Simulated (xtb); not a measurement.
# GFN2-xTB run of Si2N2H8 (SMILES N[SiH2]N[SiH3])

Aim: a geometry optimisation of Si2N2H8. 

The calculation is run with xtb 6.7.1.

8 further runs of the same task are left out: 4 that didn't finish, 4 set aside as unsound or not needed.

**1. Starting point**

The species is Si2N2H8 (12 atoms), meant as a singlet with charge 0. SMILES: `N[SiH2]N[SiH3]`. The shape comes from a force field and isn't a relaxed structure. This is one conformer, not always the lowest. The run starts from this shape.

Bond lengths: N1–Si2 1.641 Å, Si2–N3 1.643 Å, N3–Si4 1.736 Å, N1–H5 1.079 Å, N1–H6 1.035 Å, Si2–H7 1.454 Å, Si2–H8 1.481 Å, N3–H9 1.068 Å, Si4–H10 1.530 Å, Si4–H11 1.411 Å, Si4–H12 1.459 Å. Some angles: N1–Si2–N3 94.8°, Si2–N3–Si4 112.3°, N1–Si2–H7 108.9°, N1–Si2–H8 109.1°, N3–Si2–H7 112.3°, N3–Si2–H8 110.2°, Si2–N1–H5 107.9°, Si2–N1–H6 110.2°, Si2–N3–H9 109.6°, Si4–N3–H9 108.2°.

**2. A geometry optimisation at GFN2-xTB**

struc.sdf reads:

```

     RDKit          3D

 12 11  0  0  0  0  0  0  0  0999 V2000
   -1.4452    1.4480    0.5956 N   0  0  0  0  0  0  0  0  0  0  0  0
   -0.9058    0.1620   -0.2691 Si  0  0  0  0  0  4  0  0  0  0  0  0
    0.6251    0.2283    0.3242 N   0  0  0  0  0  0  0  0  0  0  0  0
    1.5887   -1.1233   -0.1857 Si  0  0  0  0  0  4  0  0  0  0  0  0
   -2.3647    1.7878    0.1447 H   0  0  0  0  0  0  0  0  0  0  0  0
   -0.8346    2.2684    0.4342 H   0  0  0  0  0  0  0  0  0  0  0  0
   -1.6155   -1.0305    0.1665 H   0  0  0  0  0  0  0  0  0  0  0  0
   -0.9118    0.5099   -1.7089 H   0  0  0  0  0  0  0  0  0  0  0  0
    0.5950    0.2335    1.3918 H   0  0  0  0  0  0  0  0  0  0  0  0
    0.8755   -2.3535    0.3800 H   0  0  0  0  0  0  0  0  0  0  0  0
    2.8661   -1.0294    0.4053 H   0  0  0  0  0  0  0  0  0  0  0  0
    1.6041   -1.1563   -1.6445 H   0  0  0  0  0  0  0  0  0  0  0  0
  2  1  1  0
  3  2  1  0
  4  3  1  0
  5  1  1  0
  6  1  1  0
  7  2  1  0
  8  2  1  0
  9  3  1  0
 10  4  1  0
 11  4  1  0
 12  4  1  0
M  END
$$$$
```

Run with:

```bash
$ xtb struc.sdf -o --gfn 2 --json > out.txt
```

Standard output:

```text
* xtb version 6.7.1
[...]
          :  # basis functions                  36          :
[...]
          :  # electrons                        26          :
[...]
          :  Hamiltonian                  GFN2-xTB          :
[...]
          :  net charge                          0          :
          :  unpaired electrons                  0          :
[...]
   *** convergence criteria satisfied after 13 iterations ***
[...]
   *** GEOMETRY OPTIMIZATION CONVERGED AFTER 14 ITERATIONS ***
[...]
   *** convergence criteria satisfied after 3 iterations ***
[...]
         ::                     SUMMARY                     ::
         :::::::::::::::::::::::::::::::::::::::::::::::::::::
         :: total energy             -13.444009216860 Eh    ::
         :: gradient norm              0.000922241043 Eh/a0 ::
         :: HOMO-LUMO gap              5.290817576603 eV    ::
         ::.................................................::
         :: SCC energy               -13.593433818325 Eh    ::
         :: -> isotropic ES            0.048746509775 Eh    ::
         :: -> anisotropic ES          0.007634938921 Eh    ::
         :: -> anisotropic XC          0.003179045334 Eh    ::
         :: -> dispersion             -0.007599251278 Eh    ::
         :: repulsion energy           0.149424601465 Eh    ::
         :: add. restraining           0.000000000000 Eh    ::
         :: total charge               0.000000000000 e     ::
         :::::::::::::::::::::::::::::::::::::::::::::::::::::
[...]
        13        2.0000           -0.3693433             -10.0503 (HOMO)
        14                         -0.1749093              -4.7595 (LUMO)
[...]
     #   Z          covCN         q      C6AA      α(0)
     1   7          2.541    -0.416    30.852     8.249
     2  14          3.576     0.503    98.421    19.078
     3   7          2.500    -0.451    31.881     8.385
     4  14          3.673     0.476    97.930    18.962
     5   1          0.861     0.140     1.474     1.902
     6   1          0.861     0.152     1.387     1.845
     7   1          0.918    -0.105     5.726     3.743
     8   1          0.917    -0.105     5.739     3.747
     9   1          0.863     0.146     1.428     1.872
    10   1          0.917    -0.116     6.150     3.879
    11   1          0.918    -0.113     6.045     3.845
    12   1          0.919    -0.112     6.002     3.832
[...]
molecular dipole:
                 x           y           z       tot (Debye)
 q only:       -0.165       0.255      -0.004
   full:       -0.231       0.466       0.029       1.323
molecular quadrupole (traceless):
[...]
          | TOTAL ENERGY              -13.444009216860 Eh   |
          | GRADIENT NORM               0.000922241043 Eh/α |
          | HOMO-LUMO GAP               5.290817576603 eV   |
           -------------------------------------------------
[...]
```

Standard error:

```text
normal termination of xtb
```

Run time: 0.099 s. Hardware: 1 thread of Arm Neoverse V1, shared host.

The path in brief:

```
step  energy from the first frame kept (eV)
   0                                 0.0000
   1                                -0.7107
   2                                -0.9384
   3                                -1.0145
   4                                -1.0455
   5                                -1.0609
   6                                -1.0711
   7                                -1.0754
   8                                -1.0768
   9                                -1.0777
  10                                -1.0782
  11                                -1.0785
  12                                -1.0786
  13                                -1.0787
```

After the run. Bond lengths: N1–Si2 1.725 Å, Si2–N3 1.732 Å, N3–Si4 1.726 Å, N1–H5 1.007 Å, N1–H6 1.008 Å, Si2–H7 1.466 Å, Si2–H8 1.467 Å, N3–H9 1.007 Å, Si4–H10 1.469 Å, Si4–H11 1.464 Å, Si4–H12 1.462 Å. Some angles: N1–Si2–N3 103.8°, Si2–N3–Si4 128.0°, N1–Si2–H7 104.9°, N1–Si2–H8 117.2°, N3–Si2–H7 114.2°, N3–Si2–H8 105.9°, Si2–N1–H5 117.7°, Si2–N1–H6 117.9°, Si2–N3–H9 113.6°, Si4–N3–H9 115.0°.

**3. What came out**

At GFN2-xTB:

| quantity | value |
| --- | --- |
| total energy at the end | -13.44401 Eh |
| dipole moment | 1.32 D |
| HOMO energy | -10.05 eV |
| LUMO energy | -4.76 eV |
| HOMO–LUMO gap | 5.29 eV |
| dispersion energy | -19.95 kJ/mol |
| mean polarisability (D4 model) | 79.3 bohr³ |

**Reading.** At the final geometry: Bond lengths: N1–Si2 1.725 Å, Si2–N3 1.732 Å, N3–Si4 1.726 Å, N1–H5 1.007 Å, N1–H6 1.008 Å, Si2–H7 1.466 Å, Si2–H8 1.467 Å, N3–H9 1.007 Å, Si4–H10 1.469 Å, Si4–H11 1.464 Å, Si4–H12 1.462 Å. Some angles: N1–Si2–N3 103.8°, Si2–N3–Si4 128.0°, N1–Si2–H7 104.9°, N1–Si2–H8 117.2°, N3–Si2–H7 114.2°, N3–Si2–H8 105.9°, Si2–N1–H5 117.7°, Si2–N1–H6 117.9°, Si2–N3–H9 113.6°, Si4–N3–H9 115.0°. The optimisation took 14 steps and changed the energy by -1.079 eV.
